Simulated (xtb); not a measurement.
# BAsNH5O (SMILES B[As](N)O) at GFN2-xTB

Aim: the adiabatic singlet–triplet gap of BAsNH5O at GFN2-xTB, from 2 runs. 

The results are computed with xtb 6.7.1.

2 further runs of the same task are left out: 2 set aside as unsound or not needed.

## (1) The molecule

BAsNH5O has 9 atoms, charge 0, and is taken as a singlet. SMILES: `B[As](N)O`. The shape comes from a force field and isn't a relaxed structure. This is one conformer, not always the lowest. The run starts from this shape.

Bond lengths: B1–As2 1.997 Å, As2–N3 1.896 Å, As2–O4 1.771 Å, B1–H5 1.181 Å, B1–H6 1.258 Å, N3–H7 1.085 Å, N3–H8 0.981 Å, O4–H9 1.056 Å. Angles: B1–As2–N3 90.9°, B1–As2–O4 94.1°, N3–As2–O4 91.8°, As2–B1–H5 125.0°, As2–B1–H6 119.0°, As2–N3–H7 106.2°, As2–N3–H8 111.1°, As2–O4–H9 107.0°, H5–B1–H6 116.0°, H7–N3–H8 108.1°.

## (2) A structure relaxation at GFN2-xTB

Contents of input.inp:

```
$chrg 0
$spin 0
$end
```

Contents of struc.sdf:

```

     RDKit          3D

  9  8  0  0  0  0  0  0  0  0999 V2000
   -0.3975    1.0326   -1.0177 B   0  0  0  0  0  0  0  0  0  0  0  0
    0.5343    0.5646    0.6854 As  0  0  0  0  0  3  0  0  0  0  0  0
    1.2706   -0.9908   -0.1114 N   0  0  0  0  0  0  0  0  0  0  0  0
   -0.8381   -0.3481    1.3336 O   0  0  0  0  0  0  0  0  0  0  0  0
   -0.1326    0.5865   -2.0788 H   0  0  0  0  0  0  0  0  0  0  0  0
   -1.3164    1.8908   -0.9944 H   0  0  0  0  0  0  0  0  0  0  0  0
    1.7952   -1.5170    0.6790 H   0  0  0  0  0  0  0  0  0  0  0  0
    0.5647   -1.5801   -0.4536 H   0  0  0  0  0  0  0  0  0  0  0  0
   -1.3917    0.3152    1.9409 H   0  0  0  0  0  0  0  0  0  0  0  0
  2  1  1  0
  3  2  1  0
  4  2  1  0
  5  1  1  0
  6  1  1  0
  7  3  1  0
  8  3  1  0
  9  4  1  0
M  END
$$$$
```

The run is started by

```bash
$ xtb struc.sdf --json --input input.inp --opt > xtb.out
```

The program printed:

```text
* xtb version 6.7.1
[...]
          :  # basis functions                  27          :
[...]
          :  # electrons                        24          :
[...]
          :  Hamiltonian                  GFN2-xTB          :
[...]
          :  net charge                          0          :
          :  unpaired electrons                  0          :
[...]
   *** convergence criteria satisfied after 14 iterations ***
[...]
   *** GEOMETRY OPTIMIZATION CONVERGED AFTER 28 ITERATIONS ***
[...]
   *** convergence criteria satisfied after 3 iterations ***
[...]
         ::                     SUMMARY                     ::
         :::::::::::::::::::::::::::::::::::::::::::::::::::::
         :: total energy             -13.121252746838 Eh    ::
         :: gradient norm              0.000509331925 Eh/a0 ::
         :: HOMO-LUMO gap              2.366291732063 eV    ::
         ::.................................................::
         :: SCC energy               -13.209311419960 Eh    ::
         :: -> isotropic ES            0.059690996841 Eh    ::
         :: -> anisotropic ES          0.000250014328 Eh    ::
         :: -> anisotropic XC          0.001148921678 Eh    ::
         :: -> dispersion             -0.004571111145 Eh    ::
         :: repulsion energy           0.088058673122 Eh    ::
         :: add. restraining           0.000000000000 Eh    ::
         :: total charge               0.000000000000 e     ::
         :::::::::::::::::::::::::::::::::::::::::::::::::::::
[...]
        12        2.0000           -0.3701328             -10.0718 (HOMO)
        13                         -0.2831731              -7.7055 (LUMO)
[...]
     #   Z          covCN         q      C6AA      α(0)
     1   5          2.829     0.242    17.671     7.021
     2  33          2.630     0.158   211.063    26.676
     3   7          2.577    -0.363    29.380     8.050
     4   8          1.605    -0.488    22.664     6.425
     5   1          0.940    -0.083     4.989     3.492
     6   1          0.940    -0.079     4.872     3.451
     7   1          0.865     0.160     1.337     1.811
     8   1          0.866     0.160     1.334     1.809
     9   1          0.819     0.294     0.738     1.348
[...]
     #   Z sym  total        # sym  WBO       # sym  WBO       # sym  WBO
 ---------------------------------------------------------------------------
     1   5      3.064 --     2      1.040     6      0.981     5      0.976
     2  33      3.445 --     3      1.173     4      1.150     1      1.040
     3   7      3.158 --     2      1.173     8      0.945     7      0.944
     4   8      2.125 --     2      1.150     9      0.893
     5   1      0.993 --     1      0.976
     6   1      0.994 --     1      0.981
     7   1      0.975 --     3      0.944
     8   1      0.974 --     3      0.945
     9   1      0.914 --     4      0.893
 ---------------------------------------------------------------------------
molecular dipole:
                 x           y           z       tot (Debye)
 q only:        0.374       0.114       0.270
   full:       -0.128      -0.232       0.158       0.784
molecular quadrupole (traceless):
[...]
          | TOTAL ENERGY              -13.121252746838 Eh   |
          | GRADIENT NORM               0.000509331925 Eh/α |
          | HOMO-LUMO GAP               2.366291732063 eV   |
           -------------------------------------------------
[...]
```

Standard error:

```text
normal termination of xtb
```

Run time: 0.11 s. Hardware: 1 thread of Arm Neoverse V1, shared host.

The path in brief:

| step | energy from the first frame kept (eV) |
| --- | --- |
| 0 | 0.0000 |
| 2 | -0.3477 |
| 4 | -0.5169 |
| 6 | -0.5249 |
| 8 | -0.5285 |
| 10 | -0.5337 |
| 12 | -0.5377 |
| 14 | -0.5400 |
| 16 | -0.5428 |
| 18 | -0.5459 |
| 20 | -0.5466 |
| 22 | -0.5463 |
| 24 | -0.5491 |
| 26 | -0.5500 |
| 27 | -0.5501 |

After the run. Bond lengths: B1–As2 2.013 Å, As2–N3 1.852 Å, As2–O4 1.844 Å, B1–H5 1.167 Å, B1–H6 1.166 Å, N3–H7 1.015 Å, N3–H8 1.013 Å, O4–H9 0.958 Å. Angles: B1–As2–N3 95.9°, B1–As2–O4 95.2°, N3–As2–O4 99.1°, As2–B1–H5 120.1°, As2–B1–H6 120.6°, As2–N3–H7 112.6°, As2–N3–H8 112.6°, As2–O4–H9 111.2°, H5–B1–H6 119.3°, H7–N3–H8 107.5°.

## (3) The triplet: an optimisation with harmonic vibrations at GFN2-xTB

Contents of xtb.inp:

```
$thermo
   temp=500.0
$opt
   hlow=0.05
$end
```

Contents of mol.sdf:

```

     RDKit          3D

  9  8  0  0  0  0  0  0  0  0999 V2000
   -0.4020    1.0780   -1.1602 B   0  0  0  0  0  0  0  0  0  0  0  0
    0.4834    0.5888    0.5803 As  0  0  0  0  0  3  0  0  0  0  0  0
    1.2147   -1.0031   -0.0204 N   0  0  0  0  0  0  0  0  0  0  0  0
   -1.0483   -0.0723    1.3661 O   0  0  0  0  0  0  0  0  0  0  0  0
    0.1528    0.8960   -2.1710 H   0  0  0  0  0  0  0  0  0  0  0  0
   -1.4551    1.5791   -1.1699 H   0  0  0  0  0  0  0  0  0  0  0  0
    1.6268   -1.5496    0.7286 H   0  0  0  0  0  0  0  0  0  0  0  0
    0.5355   -1.5908   -0.4886 H   0  0  0  0  0  0  0  0  0  0  0  0
   -1.0193    0.0276    2.3182 H   0  0  0  0  0  0  0  0  0  0  0  0
  2  1  1  0
  3  2  1  0
  4  2  1  0
  5  1  1  0
  6  1  1  0
  7  3  1  0
  8  3  1  0
  9  4  1  0
M  END
$$$$
```

The run is started by

```bash
$ xtb --cma --ohess vtight --gfn 2 -I xtb.inp -c 0 -u 2 --parallel 1 -- mol.sdf > out.txt
```

The program printed (excerpt; [...] marks lines left out):

```text
* xtb version 6.7.1
[...]
          :  # basis functions                  27          :
[...]
          :  # electrons                        24          :
[...]
          :  Hamiltonian                  GFN2-xTB          :
[...]
          :  net charge                          0          :
          :  unpaired electrons                  2          :
[...]
   *** convergence criteria satisfied after 13 iterations ***
[...]
   *** GEOMETRY OPTIMIZATION CONVERGED AFTER 46 ITERATIONS ***
[...]
   *** convergence criteria satisfied after 3 iterations ***
[...]
         ::                     SUMMARY                     ::
         :::::::::::::::::::::::::::::::::::::::::::::::::::::
         :: total energy             -13.040020593333 Eh    ::
         :: gradient norm              0.000083588807 Eh/a0 ::
         :: HOMO-LUMO gap              3.324353444784 eV    ::
         ::.................................................::
         :: SCC energy               -13.132324242053 Eh    ::
         :: -> isotropic ES            0.065471606778 Eh    ::
         :: -> anisotropic ES          0.002314574109 Eh    ::
         :: -> anisotropic XC          0.002793220110 Eh    ::
         :: -> dispersion             -0.004475243722 Eh    ::
         :: repulsion energy           0.092303648720 Eh    ::
         :: add. restraining           0.000000000000 Eh    ::
         :: total charge              -0.000000000000 e     ::
         :::::::::::::::::::::::::::::::::::::::::::::::::::::
[...]
        13        1.0000           -0.2629298              -7.1547 (HOMO)
        14                         -0.1407618              -3.8303 (LUMO)
[...]
molecular dipole:
                 x           y           z       tot (Debye)
 q only:        0.246      -0.358      -0.279
   full:        0.399      -0.706       0.147       2.095
molecular quadrupole (traceless):
[...]
          | TOTAL ENERGY              -13.040020593333 Eh   |
          | TOTAL ENTHALPY            -12.966133593176 Eh   |
          | TOTAL FREE ENERGY         -13.043720525692 Eh   |
          | GRADIENT NORM               0.000083603906 Eh/α |
[...]
```

Standard error:

```text
normal termination of xtb
```

Run time: 0.3 s. Hardware: 1 thread of Arm Neoverse V1, shared host.

## (4) Results

Level: GFN2-xTB.

| quantity | value |
| --- | --- |
| run 1, GFN2-xTB: total energy at the end | -13.12125 Eh |
| run 1, GFN2-xTB: dipole moment | 0.78 D |
| run 1, GFN2-xTB: HOMO energy | -10.07 eV |
| run 1, GFN2-xTB: LUMO energy | -7.71 eV |
| run 1, GFN2-xTB: HOMO–LUMO gap | 2.37 eV |
| run 1, GFN2-xTB: dispersion energy | -12.00 kJ/mol |
| run 1, GFN2-xTB: mean polarisability (D4 model) | 60.1 bohr³ |
| triplet: total energy at the end | -13.04002 Eh |
| triplet: dipole moment | 2.10 D |
| triplet: HOMO energy (partly filled) | -7.15 eV |
| triplet: LUMO energy | -3.83 eV |
| triplet: dispersion energy | -11.75 kJ/mol |
| triplet: mean polarisability (D4 model) | 60.0 bohr³ |
| triplet: lowest harmonic wavenumber | 138 cm⁻¹ |
| triplet: highest harmonic wavenumber | 3639 cm⁻¹ |
| triplet: zero-point energy | 146.0 kJ/mol |
| adiabatic energy of the triplet above the singlet (no zero-point term) | 2.210 eV |

What this shows: The method runs without spin polarisation, so open shells lack the exchange term that lowers high spin: such gaps come out too high and can have the wrong sign. The adiabatic energy of the triplet above the singlet (no zero-point term) is 2.21 eV (213 kJ/mol). The optimisation (run 1, GFN2-xTB) took 28 steps and changed the energy by -0.550 eV. All 21 modes (triplet) are real, so the shape is a minimum at this level.
